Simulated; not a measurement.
# RuCl: the cost of one run

Program: an electronic-structure code. Level of theory: DFT PBE, scalar-relativistic, plane waves, PAW. These are calculated values, not measurements.

1 further run of the same task is left out (it didn't finish).

## 1. The starting structure

Symmetry: P6_3/mmc, No. 194, hexagonal system. The conventional cell has a = 3.869 Å, b = 3.869 Å, c = 5.528 Å, α = 90.00°, β = 90.00°, γ = 120.00°. Ru (site symmetry -3m) is surrounded by 6 Cl at 2.63 Å and 2 Ru at 2.76 Å. Cl (site symmetry -6m2) is surrounded by 6 Ru at 2.63 Å.

As a file:

```cif
data_structure
_symmetry_space_group_name_H-M 'P6_3/mmc'
_symmetry_Int_Tables_number 194
_cell_length_a 3.8693
_cell_length_b 3.8693
_cell_length_c 5.5275
_cell_angle_alpha 90.000
_cell_angle_beta 90.000
_cell_angle_gamma 120.000
_cell_volume 71.67
loop_
_atom_site_label
_atom_site_type_symbol
_atom_site_symmetry_multiplicity
_atom_site_Wyckoff_symbol
_atom_site_fract_x
_atom_site_fract_y
_atom_site_fract_z
_atom_site_occupancy
Ru1 Ru 2 a 0.00000 0.00000 0.00000 1
Cl1 Cl 2 c 0.33333 0.66667 0.25000 1
```

(A quick probe on a coarse mesh, which set the mesh and smearing, is not shown.)

## 3. The relaxation

input.yaml

```yaml
crystal:
  lattice:
    - [3.8692688152, 0.0, 0.0]
    - [-1.9346344076, 3.350885088, 0.0]
    - [0.0, 0.0, 5.5275273424]
  atoms:
    - { symbol: Ru, position: [0.0, 0.0, 0.0], spin: 1.68 }
    - { symbol: Ru, position: [0.0, 0.0, 0.5], spin: 1.68 }
    - { symbol: Cl, position: [0.3333333333, 0.6666666667, 0.25], spin: 0.13 }
    - { symbol: Cl, position: [0.6666666667, 0.3333333333, 0.75], spin: 0.13 }
basis:
  ecutwfc: 420
kpoints:
  mp_grid: { grid: [12, 12, 8] }
hamiltonian:
  xc: pbe
scf:
  occupations: { method: gaussian, width: 0.1 }
output:
  forces: true
  stress: true
  eigenvalues: true
  populations: true
magnetization:
  spin_polarized: true
relax:
  adjacent_minimum: "off"
  f_tol: 0.01
  max_steps: 80
  cell: { stress_tol: 0.05 }
```

The run is started by

```console
$ dft run input.yaml --threads 1 --pin off --max-ram 2560MiB --backend cpu --events-out ev --progress --plain --runs-dir out
```

**Question.** How long does this run take on 1 thread of Arm Neoverse V2, shared host, and how much memory does it need?

About 6.1 min, with a peak of 0.57 GiB.
